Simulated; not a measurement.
# In4TeS: from a guess to a relaxed structure, part 3 of 4

Aim: relax a trial structure of In4TeS and see where it ends.

DFT PBE, scalar-relativistic, plane waves, PAW. The steps go on from the part before.

## (4) Final relaxation

The end of the coarse run is made exact in the group found at a tolerance of 0.06 Å and reduced to its primitive cell.

Contents of input.yaml:

```yaml
crystal:
  lattice:
    - [7.6923105914, 0.0, 0.0]
    - [-3.8461552957, 6.661736386, 0.0]
    - [0.0, 0.0, 5.4018007159]
  atoms:
    - { symbol: In, position: [0.532473507, 0.467526493, 0.5] }
    - { symbol: In, position: [0.532473507, 0.064947014, 0.5] }
    - { symbol: In, position: [0.935052986, 0.467526493, 0.5] }
    - { symbol: In, position: [0.3333333333, 0.6666666667, 0.0] }
    - { symbol: Te, position: [0.0, 0.0, 0.5] }
    - { symbol: S, position: [0.3333333333, 0.6666666667, 0.5] }
basis:
  ecutwfc: 420
kpoints:
  mp_grid: { grid: [6, 6, 8] }
hamiltonian:
  xc: pbe
scf:
  occupations: { method: gaussian, width: 0.1 }
output:
  forces: true
  stress: true
  eigenvalues: true
relax:
  adjacent_minimum: "off"
  f_tol: 0.01
  max_steps: 80
  cell: { stress_tol: 0.05 }
```

Command:

```console
dft run input.yaml --threads 1 --pin off --max-ram 2560MiB --backend cpu --events-out ev --progress --plain --runs-dir out
```

Output:

```text
Warning: RAYON_NUM_THREADS=1 ignored (pool sized by the plan → 1); use --threads N
Engine: dft, aarch64-unknown-linux-gnu
Pseudopotentials: kind: paw
Pseudopotential: In, paw, valence charge 13, recommended cutoff 420 eV (normal), In.paw
Pseudopotential: Te, paw, valence charge 16, recommended cutoff 420 eV (normal), Te.paw
Pseudopotential: S, paw, valence charge 6, recommended cutoff 420 eV (normal), S.paw
Functional definition: PBE
  parameter kappa = 0.804
  parameter beta = 0.06672455060314922
  exchange = pbe_x(kappa = kappa, mu = beta*pi^2/3)
  correlation = pbe_c(beta = beta)
Crystal: 6 atoms, lattice volume = 276.811 Å³
Basis set: ecut = 420 eV, 5389 PW (Γ), exchange–correlation on 108×108×80 points (8 copies of the dense FFT grid, shifted against one another)
Bands: 45, of which v1, the nominal top of the filled ones, is band 37 counted from 1 (36 counted from 0)
Symmetry: 12 space group operations
Space group: P-6m2 (ITA 187), of the structure as read, at distance tolerance 6.5e-5 Å
k-points: 35 of 288 (time reversal used)
Non-local potential: In, projectors of the file, l = 0: 2, l = 1: 2, l = 2: 2, l = 3: 2
Non-local potential: Te, projectors of the file, l = 0: 2, l = 1: 2, l = 2: 2, l = 3: 2
Non-local potential: S, projectors of the file, l = 0: 2, l = 1: 2, l = 2: 2
PAW form: soft (Blöchl's): semilocal exchange-correlation on the pseudo side does not see the compensation charge
PAW one-centre angular grid: In, 590 points (default); XC on 64 Gauss nodes
PAW one-centre angular grid: Te, 590 points (default); XC on 64 Gauss nodes
PAW one-centre angular grid: S, 110 points (default); XC on 64 Gauss nodes
Initial density: superposition of atomic densities (neutral atoms: chi_scale 0, normalization atom), corrected by the library's trained network
Initial wavefunctions: pseudopotential atomic-orbital guess
Functional: x = pbe(κ = 0.804, μ = 0.2195149727645171), c = pbe(β = 0.06672455060314922)
SCF iter   1: F=—  HF=-30271.226242 eV  |F-HF|=—  |Δ(HF+E_count)|=         —  Δρ=5.69e-3  dr2=2.14e-1  ethr=1.77e-3  ⟨swp⟩=7.2  Hψ=6793  notcnv=0
preconditioner: auto → LDOS  [metal: Δε(μ)=0.016 eV  Ē_g=12.824 eV  σ=0.100 eV  W_gap=0.09  n_scr=44 (ndim 8)  ℏωp=17.9 eV  f_vac=0.200  D(μ)=6.48/eV (n_scr^D=44)  β→1.0]
SCF iter   2: F=—  HF=-30271.195064 eV  |F-HF|=—  |Δ(HF+E_count)|=   3.12e-2  Δρ=4.48e-3  dr2=8.21e-2  ethr=2.89e-4  ⟨swp⟩=3.3  Hψ=3359  notcnv=0  defer=82
SCF iter   3: F=—  HF=-30271.180790 eV  |F-HF|=—  |Δ(HF+E_count)|=   1.43e-2  Δρ=1.04e-3  dr2=1.20e-2  ethr=1.11e-4  ⟨swp⟩=2.9  Hψ=2731  notcnv=0  defer=82
SCF iter   4: F=—  HF=-30271.179896 eV  |F-HF|=—  |Δ(HF+E_count)|=   8.93e-4  Δρ=9.41e-4  dr2=5.69e-3  ethr=1.63e-5  ⟨swp⟩=2.0  Hψ=2479  notcnv=0  defer=82
SCF iter   5: F=—  HF=-30271.178824 eV  |F-HF|=—  |Δ(HF+E_count)|=   1.07e-3  Δρ=2.70e-4  dr2=8.90e-4  ethr=7.69e-6  ⟨swp⟩=2.0  Hψ=2404  notcnv=0  defer=82
SCF iter   6: F=—  HF=-30271.178774 eV  |F-HF|=—  |Δ(HF+E_count)|=   4.95e-5  Δρ=8.85e-5  dr2=3.22e-5  ethr=1.20e-6  ⟨swp⟩=2.0  Hψ=1648  notcnv=0  defer=82
SCF iter   7: F=—  HF=-30271.178737 eV  |F-HF|=—  |Δ(HF+E_count)|=   3.79e-5  Δρ=3.64e-5  dr2=4.54e-6  ethr=4.35e-8  ⟨swp⟩=2.0  Hψ=2695  notcnv=0  defer=80
SCF iter   8: F=—  HF=-30271.178737 eV  |F-HF|=—  |Δ(HF+E_count)|=   8.85e-7  Δρ=1.23e-5  dr2=9.57e-7  ethr=6.13e-9  ⟨swp⟩=2.0  Hψ=2450  notcnv=0  defer=80
SCF iter   9: F=-30271.178737 eV  HF=-30271.178737 eV  |F-HF|=1.88e-8  |Δ(HF+E_count)|=   7.81e-8  Δρ=2.72e-6  dr2=8.28e-8  ethr=1.35e-10  ⟨swp⟩=9.3  Hψ=8015  notcnv=0
SCF 1 converged in 9 iterations: F = -30271.178737 eV  dr2 = 8.28e-8
relax step   1: F+E_penalty+E_count = -30271.17873745 eV  Δ(F+E_penalty+E_count) = +0.000e0 eV  max|allowed force component| = 9.773e-2 eV/Å  Δτ_max = 0.0000 Å  P = +0.747 GPa  Ω = 276.811 Å³  (9 SCF iters, dr2 threshold 1.00e-7 eV, accepted)
Crystal: 6 atoms, lattice volume = 287.771 Å³
Basis set: ecut = 420 eV, 5605 PW (Γ), exchange–correlation on 108×108×80 points (8 copies of the dense FFT grid, shifted against one another)
Initial density: handed on by an earlier stage of this run
Initial wavefunctions: those handed on with the density
iter 1 solved again at ethr=3.83e-5 eV; its pass at ethr=3.10e-3 eV (dr2=2.84e-2 eV) is discarded
SCF iter   1: F=—  HF=-30271.261998 eV  |F-HF|=—  |Δ(HF+E_count)|=         —  Δρ=1.40e-3  dr2=2.90e-2  ethr=3.83e-5  ⟨swp⟩=2.6  Hψ=8569  notcnv=0
preconditioner: auto → LDOS  [metal: Δε(μ)=0.020 eV  Ē_g=12.747 eV  σ=0.100 eV  W_gap=0.11  n_scr=44 (ndim 8)  ℏωp=17.5 eV  f_vac=0.219  D(μ)=8.07/eV (n_scr^D=58)  β→1.0]
SCF iter   2: F=—  HF=-30271.259678 eV  |F-HF|=—  |Δ(HF+E_count)|=   2.32e-3  Δρ=8.79e-4  dr2=2.80e-3  ethr=3.83e-5  ⟨swp⟩=1.9  Hψ=1682  notcnv=0
SCF iter   3: F=—  HF=-30271.259264 eV  |F-HF|=—  |Δ(HF+E_count)|=   4.14e-4  Δρ=5.13e-4  dr2=2.34e-3  ethr=3.78e-6  ⟨swp⟩=2.0  Hψ=2806  notcnv=0
SCF iter   4: F=—  HF=-30271.258940 eV  |F-HF|=—  |Δ(HF+E_count)|=   3.24e-4  Δρ=1.13e-4  dr2=1.03e-4  ethr=3.17e-6  ⟨swp⟩=2.9  Hψ=2567  notcnv=0
SCF iter   5: F=—  HF=-30271.258913 eV  |F-HF|=—  |Δ(HF+E_count)|=   2.66e-5  Δρ=6.24e-5  dr2=1.63e-5  ethr=1.39e-7  ⟨swp⟩=2.0  Hψ=2473  notcnv=0
SCF iter   6: F=—  HF=-30271.258911 eV  |F-HF|=—  |Δ(HF+E_count)|=   2.33e-6  Δρ=1.76e-5  dr2=2.55e-6  ethr=2.20e-8  ⟨swp⟩=2.0  Hψ=2526  notcnv=0
SCF iter   7: F=-30271.258911 eV  HF=-30271.258911 eV  |F-HF|=2.28e-7  |Δ(HF+E_count)|=   1.57e-7  Δρ=6.14e-6  dr2=3.60e-7  ethr=8.11e-10  ⟨swp⟩=7.1  Hψ=6981  notcnv=0
SCF 2 converged in 7 iterations: F = -30271.258911 eV  dr2 = 3.60e-7
relax step   2: F+E_penalty+E_count = -30271.25891068 eV  Δ(F+E_penalty+E_count) = -8.017e-2 eV  max|allowed force component| = 6.561e-2 eV/Å  Δτ_max = 0.0139 Å  P = +0.337 GPa  Ω = 287.771 Å³  energy of the carried Pulay correction = -1.396e-3 eV  (7 SCF iters, dr2 threshold 6.00e-7 eV, accepted)
Crystal: 6 atoms, lattice volume = 299.735 Å³
Basis set: ecut = 420 eV, 5881 PW (Γ), exchange–correlation on 108×108×80 points (8 copies of the dense FFT grid, shifted against one another)
iter 1 solved again at ethr=7.10e-5 eV; its pass at ethr=3.10e-3 eV (dr2=5.25e-2 eV) is discarded
SCF iter   1: F=—  HF=-30271.376132 eV  |F-HF|=—  |Δ(HF+E_count)|=         —  Δρ=2.72e-3  dr2=5.26e-2  ethr=7.10e-5  ⟨swp⟩=1.0  Hψ=8782  notcnv=0
preconditioner: auto → LDOS  [metal: Δε(μ)=0.011 eV  Ē_g=12.712 eV  σ=0.100 eV  W_gap=0.06  n_scr=46 (ndim 8)  ℏωp=17.2 eV  f_vac=0.240  D(μ)=8.57/eV (n_scr^D=58)  β→1.0]
SCF iter   2: F=—  HF=-30271.365155 eV  |F-HF|=—  |Δ(HF+E_count)|=   1.10e-2  Δρ=1.26e-3  dr2=7.37e-3  ethr=7.10e-5  ⟨swp⟩=2.0  Hψ=2607  notcnv=0
SCF iter   3: F=—  HF=-30271.364155 eV  |F-HF|=—  |Δ(HF+E_count)|=   1.00e-3  Δρ=7.08e-4  dr2=3.86e-3  ethr=9.96e-6  ⟨swp⟩=2.0  Hψ=2573  notcnv=0
SCF iter   4: F=—  HF=-30271.363370 eV  |F-HF|=—  |Δ(HF+E_count)|=   7.84e-4  Δρ=3.33e-4  dr2=5.91e-4  ethr=5.22e-6  ⟨swp⟩=2.0  Hψ=2695  notcnv=0
SCF iter   5: F=—  HF=-30271.363139 eV  |F-HF|=—  |Δ(HF+E_count)|=   2.32e-4  Δρ=9.36e-5  dr2=3.04e-5  ethr=7.99e-7  ⟨swp⟩=2.0  Hψ=2679  notcnv=0
SCF iter   6: F=—  HF=-30271.363140 eV  |F-HF|=—  |Δ(HF+E_count)|=   1.06e-6  Δρ=2.73e-5  dr2=3.41e-6  ethr=4.10e-8  ⟨swp⟩=2.0  Hψ=2631  notcnv=0
SCF iter   7: F=—  HF=-30271.363140 eV  |F-HF|=—  |Δ(HF+E_count)|=   2.08e-7  Δρ=1.31e-5  dr2=1.33e-6  ethr=8.11e-10  ⟨swp⟩=8.0  Hψ=7216  notcnv=0
SCF iter   8: F=-30271.363140 eV  HF=-30271.363140 eV  |F-HF|=2.85e-7  |Δ(HF+E_count)|=   5.45e-8  Δρ=4.86e-6  dr2=3.55e-7  ethr=8.11e-10  ⟨swp⟩=4.3  Hψ=4961  notcnv=0
SCF 3 converged in 8 iterations: F = -30271.363140 eV  dr2 = 3.55e-7
relax step   3: F+E_penalty+E_count = -30271.36313957 eV  Δ(F+E_penalty+E_count) = -1.042e-1 eV  max|allowed force component| = 1.297e-2 eV/Å  Δτ_max = 0.0281 Å  P = +0.285 GPa  Ω = 299.735 Å³  energy of the carried Pulay correction = -2.822e-3 eV  (8 SCF iters, dr2 threshold 6.00e-7 eV, accepted)
[... 12 lines left out ...]
relax step   4: F+E_penalty+E_count = -30271.43180023 eV  Δ(F+E_penalty+E_count) = -6.866e-2 eV  max|allowed force component| = 6.423e-2 eV/Å  Δτ_max = 0.0126 Å  P = +0.049 GPa  Ω = 310.952 Å³  energy of the carried Pulay correction = -4.075e-3 eV  (7 SCF iters, dr2 threshold 6.00e-7 eV, accepted)
[... 12 lines left out ...]
relax step   5: F+E_penalty+E_count = -30271.43053306 eV  Δ(F+E_penalty+E_count) = +1.267e-3 eV  max|allowed force component| = 1.819e-1 eV/Å  Δτ_max = 0.0263 Å  P = -0.178 GPa  Ω = 314.544 Å³  energy of the carried Pulay correction = -4.461e-3 eV  (7 SCF iters, dr2 threshold 2.58e-7 eV, rejected (line search))
[... 15 lines left out ...]
relax step   6: F+E_penalty+E_count = -30271.43574058 eV  Δ(F+E_penalty+E_count) = -3.940e-3 eV  max|allowed force component| = 1.084e-2 eV/Å  Δτ_max = 0.0065 Å  P = -0.007 GPa  Ω = 312.075 Å³  energy of the carried Pulay correction = -4.197e-3 eV  (10 SCF iters, accepted)
[... 12 lines left out ...]
relax step   7: F+E_penalty+E_count = -30271.43683766 eV  Δ(F+E_penalty+E_count) = -1.097e-3 eV  max|allowed force component| = 6.642e-4 eV/Å  Δτ_max = 0.0023 Å  P = -0.024 GPa  Ω = 312.713 Å³  energy of the carried Pulay correction = -4.265e-3 eV  (7 SCF iters, dr2 threshold 4.22e-8 eV, accepted)
[... 14 lines left out ...]
relax step   8: F+E_penalty+E_count = -30271.44451241 eV  Δ(F+E_penalty+E_count) = -7.675e-3 eV  max|allowed force component| = 2.861e-4 eV/Å  Δτ_max = 0.0000 Å  P = +0.017 GPa  Ω = 312.713 Å³  stress off target by 1.04e-1 GPa  SCF on the basis re-selected at this cell (its energy is not comparable with the rows above)  (9 SCF iters)
[... 13 lines left out ...]
relax step   9: F+E_penalty+E_count = -30271.44504331 eV  Δ(F+E_penalty+E_count) = -5.309e-4 eV  max|allowed force component| = 7.326e-5 eV/Å  Δτ_max = 0.0005 Å  P = +0.012 GPa  Ω = 313.342 Å³  energy of the carried Pulay correction = -6.645e-5 eV  (7 SCF iters, dr2 threshold 2.68e-8 eV, accepted)
iter 1 solved again at ethr=1.40e-7 eV; its pass at ethr=3.10e-3 eV (dr2=1.04e-4 eV) is discarded
SCF iter   1: F=—  HF=-30271.444751 eV  |F-HF|=—  |Δ(HF+E_count)|=         —  Δρ=2.84e-5  dr2=1.35e-7  ethr=1.40e-7  ⟨swp⟩=3.6  Hψ=10820  notcnv=0
preconditioner: auto → LDOS  [metal: Δε(μ)=0.005 eV  Ē_g=12.678 eV  σ=0.100 eV  W_gap=0.03  n_scr=46 (ndim 8)  ℏωp=16.8 eV  f_vac=0.267  D(μ)=9.27/eV (n_scr^D=70)  β→1.0]
SCF iter   2: F=—  HF=-30271.445118 eV  |F-HF|=—  |Δ(HF+E_count)|=   3.67e-4  Δρ=1.73e-6  dr2=8.08e-9  ethr=1.83e-10  ⟨swp⟩=3.0  Hψ=3076  notcnv=0
SCF iter   3: F=—  HF=-30271.445118 eV  |F-HF|=—  |Δ(HF+E_count)|=   2.08e-8  Δρ=7.69e-7  dr2=2.60e-9  ethr=1.09e-11  ⟨swp⟩=2.0  Hψ=2875  notcnv=0
SCF iter   4: F=—  HF=-30271.445118 eV  |F-HF|=—  |Δ(HF+E_count)|=   1.11e-8  Δρ=2.61e-7  dr2=5.19e-10  ethr=3.52e-12  ⟨swp⟩=2.0  Hψ=2703  notcnv=0
SCF iter   5: F=—  HF=-30271.445118 eV  |F-HF|=—  |Δ(HF+E_count)|=   1.98e-9  Δρ=1.40e-7  dr2=1.67e-10  ethr=1.00e-12  ⟨swp⟩=2.0  Hψ=1949  notcnv=0
SCF iter   6: F=-30271.445118 eV  HF=-30271.445118 eV  |F-HF|=3.64e-12  |Δ(HF+E_count)|=   1.39e-9  Δρ=6.84e-8  dr2=4.11e-11  ethr=1.00e-12  ⟨swp⟩=6.7  Hψ=6455  notcnv=0
SCF 10 converged in 6 iterations: F = -30271.445118 eV  dr2 = 4.11e-11
relax step  10: F+E_penalty+E_count = -30271.44511829 eV  Δ(F+E_penalty+E_count) = -7.498e-5 eV  max|allowed force component| = 8.294e-5 eV/Å  Δτ_max = 0.0000 Å  P = +0.012 GPa  Ω = 313.342 Å³  stress off target by 2.98e-2 GPa  SCF on the basis re-selected at this cell (its energy is not comparable with the rows above)  (6 SCF iters)
basis re-selected at this cell: Δ(F+E_penalty+E_count) = -7.498e-5 eV, ΔP = -0.000 GPa vs the last step (what re-selecting the basis moved, of the pressure what is left beyond the Pulay correction that the steps carried, after the strain that the cell walked since its last selection, with what the two solves' SCF thresholds leave and, on support functions, any second-order correction that the steps lacked; it is no measure of the basis error at this ecutwfc). This SCF's stress stands 2.98e-2 GPa from its target on what of the cell is left free (relax.cell.stress_tol is 5.00e-2 GPa) and its largest allowed force component is 8.29e-5 eV/Å (relax.f_tol is 1.00e-2 eV/Å): within both
SCF converged after 6 iterations
Free energy (F): -30271.445118 eV
Harris-Foulkes:  -30271.445118 eV  (|F-HF|=3.64e-12)
Internal energy: -30271.398757 eV  (E = F + TS)
E sigma→0 (E₀):  -30271.421938 eV
Entropy (-TS):   -0.046361 eV (-7.727 meV/atom)
Fermi energy:    2.638328 eV
--- Per-component energies (eV) ---
  E_band       = -836.886554
  E_kinetic    = 1241.163176
  E_local      = -9199.691869  (includes V_loc(G=0)·N_el)
  E_nonlocal   = 1182.257114
  E_hartree    = 4045.989340
  E_xc         = -1081.127301
  E_vxc        = -584.283610  (∫ρ·V_xc dr)
  E_paw        = -21863.580222  (= ΣΔE_a)
  E_vpaw       = -1568.310087  (= ΣTr[D̂ρ^β])
  E_aug_tail   = -0.000080  (compensation charges beyond the density's cutoff)
  E_ewald      = -4596.408915
  E_smearing   = -0.046361  (= −TS)
  E_closure    = -0.000000  (closes the sum)
  Σ components = -30271.445118   (vs F -30271.445118, Δ=0.00e0)
--- Forces (eV/Å), atoms counted from 1 ---
  atom   1  In    -0.00007183     0.00004147     0.00000000
  atom   2  In     0.00000000    -0.00008294     0.00000000
  atom   3  In     0.00007183     0.00004147     0.00000000
  atom   4  In     0.00000000    -0.00000000    -0.00000000
  atom   5  Te     0.00000000    -0.00000000    -0.00000000
  atom   6  S      0.00000000    -0.00000000    -0.00000000
  max |Σ_I F_I| component: 1.21e-16 eV/Å
--- Stress (GPa, compression-positive) ---
        0.003015      -0.000000       0.000000
        0.000000       0.003015      -0.000000
        0.000000      -0.000000       0.029819
  P = ⅓ Tr σ = 0.0119 GPa (0.119 kbar)
--- Band table (eV; the first three rows and the last of 35) ---
  k-point 0: bands = ["-32.8200", "-32.8200", "-32.8130", "-32.8130", "-32.8111", "-12.4223", "-12.4223", "-12.3946", "-12.3521", "-12.3521", "-12.0716", "-11.7841", "-11.7841", "-11.7629", "-11.7212", "-11.7148", "-11.7148", "-11.6554", "-11.6403", "-11.6403", "-11.6334", "-11.6334", "-11.5815", "-11.5815", "-11.4588", "-9.7518", "-6.6130", "-2.7695", "-2.3727", "-2.3727", "-1.6639", "-0.9367", "0.5175", "0.5175", "2.2768", "2.6012", "2.6012", "4.1063", "4.3350", "4.3350", "4.5905", "4.9728", "4.9728", "6.3866", "6.8282"]
  k-point 1: bands = ["-32.8200", "-32.8200", "-32.8130", "-32.8130", "-32.8111", "-12.4223", "-12.4223", "-12.3868", "-12.3521", "-12.3521", "-12.0768", "-11.7840", "-11.7840", "-11.7628", "-11.7212", "-11.7149", "-11.7149", "-11.6554", "-11.6402", "-11.6402", "-11.6335", "-11.6335", "-11.5815", "-11.5815", "-11.4588", "-9.7547", "-6.6120", "-2.7672", "-2.3633", "-2.3633", "-2.0149", "-0.4419", "0.5242", "0.5242", "2.2285", "2.6065", "2.6065", "3.9644", "3.9644", "3.9981", "4.5823", "5.3484", "5.3484", "6.6390", "6.8451"]
  k-point 2: bands = ["-32.8200", "-32.8200", "-32.8129", "-32.8129", "-32.8111", "-12.4223", "-12.4223", "-12.3668", "-12.3521", "-12.3521", "-12.0906", "-11.7840", "-11.7840", "-11.7624", "-11.7212", "-11.7151", "-11.7151", "-11.6554", "-11.6399", "-11.6399", "-11.6338", "-11.6338", "-11.5815", "-11.5815", "-11.4588", "-9.7620", "-6.6096", "-2.7672", "-2.4258", "-2.3403", "-2.3403", "0.3820", "0.5406", "0.5406", "2.1177", "2.6217", "2.6217", "3.4970", "3.4970", "3.7897", "4.5306", "5.7439", "5.7439", "6.3074", "6.8222"]
  k-point 34: bands = ["-32.8200", "-32.8200", "-32.8130", "-32.8130", "-32.8111", "-12.4223", "-12.4223", "-12.3522", "-12.3522", "-12.3337", "-11.9410", "-11.8693", "-11.7657", "-11.7539", "-11.7146", "-11.7134", "-11.7063", "-11.7049", "-11.6568", "-11.6451", "-11.6423", "-11.6375", "-11.6363", "-11.5949", "-11.4747", "-9.7321", "-6.6172", "-3.4741", "-2.8283", "-2.3504", "-0.5891", "-0.4769", "1.6418", "1.9112", "2.0844", "2.1332", "2.2246", "2.6311", "3.2850", "4.1320", "4.3953", "5.0001", "5.0070", "5.1765", "5.5358"]
--- Relaxed structure (8 steps of the walk, 7 accepted, 2 SCFs on fresh bases) ---
  F+E_penalty+E_count = -30271.44511829 eV   max|allowed force component| = 8.294e-5 eV/Å   (the final SCF, on the basis selected at the relaxed cell)
  cell:  # Å, volume = 313.3416 Å³
    - [7.645567164855706, -5.189562842979818e-18, 1.515462172645963e-34]
    - [-3.822783582427853, 6.621255391105209, 5.546976536627815e-35]
    - [1.064208803300447e-34, 2.128417606600894e-34, 6.189676683853152]
  atoms:
    - { symbol: In, position: [0.5290745271147428, 0.470925472885257, 0.5] }
    - { symbol: In, position: [0.5290745271147428, 0.058149054229485735, 0.5] }
    - { symbol: In, position: [0.9418509457705143, 0.470925472885257, 0.5] }
    - { symbol: In, position: [0.33333333333333326, 0.6666666666666665, -2.6727647100921956e-51] }
    - { symbol: Te, position: [-1.2387199542666783e-17, -2.1530707182148544e-17, 0.5] }
    - { symbol: S, position: [0.33333333333333326, 0.6666666666666665, 0.5] }
```

Wall time 7.8 min (1 thread of Arm Neoverse V2, shared host); peak memory 0.71 GiB.

Step by step:

| step | energy from step 1 (eV/cell) | largest force component (eV/Å) | pressure (GPa) | volume (Å³) |
| --- | --- | --- | --- | --- |
| 1 | 0.0000 | 0.0977 | 0.75 | 276.81 |
| 2 | -0.0802 | 0.0656 | 0.34 | 287.77 |
| 3 | -0.1844 | 0.0130 | 0.29 | 299.74 |
| 4 | -0.2531 | 0.0642 | 0.05 | 310.95 |
| 5 | -0.2518 | 0.1819 | -0.18 | 314.54 |
| 6 | -0.2570 | 0.0108 | -0.01 | 312.08 |
| 7 | -0.2581 | 0.0007 | -0.02 | 312.71 |
| 8 | -0.2658 | 0.0003 | 0.02 | 312.71 |
| 9 | -0.2663 | 0.0001 | 0.01 | 313.34 |
| 10 | -0.2664 | 0.0001 | 0.01 | 313.34 |

Step 1 is the start. Steps 8, 10 each repeat the geometry before them on a plane-wave basis chosen anew, so the energy can jump there without any move. Step 5 was tried and not accepted.

|  | before | after | change |
| --- | --- | --- | --- |
| a (Å) | 7.692 | 7.646 | -0.6 % |
| b (Å) | 7.692 | 7.646 | -0.6 % |
| c (Å) | 5.402 | 6.190 | +14.6 % |
| volume (Å³/atom) | 46.14 | 52.22 | +13.2 % |
| shortest distance (Å) | 2.653 | 2.592 | -2.3 % |
| space group (0.01 Å) | P-6m2 | P-6m2 | same |


Forces and stress were held to the start's 12 operations: a distortion of lower symmetry was not tested.

[end of part 3 of 4]
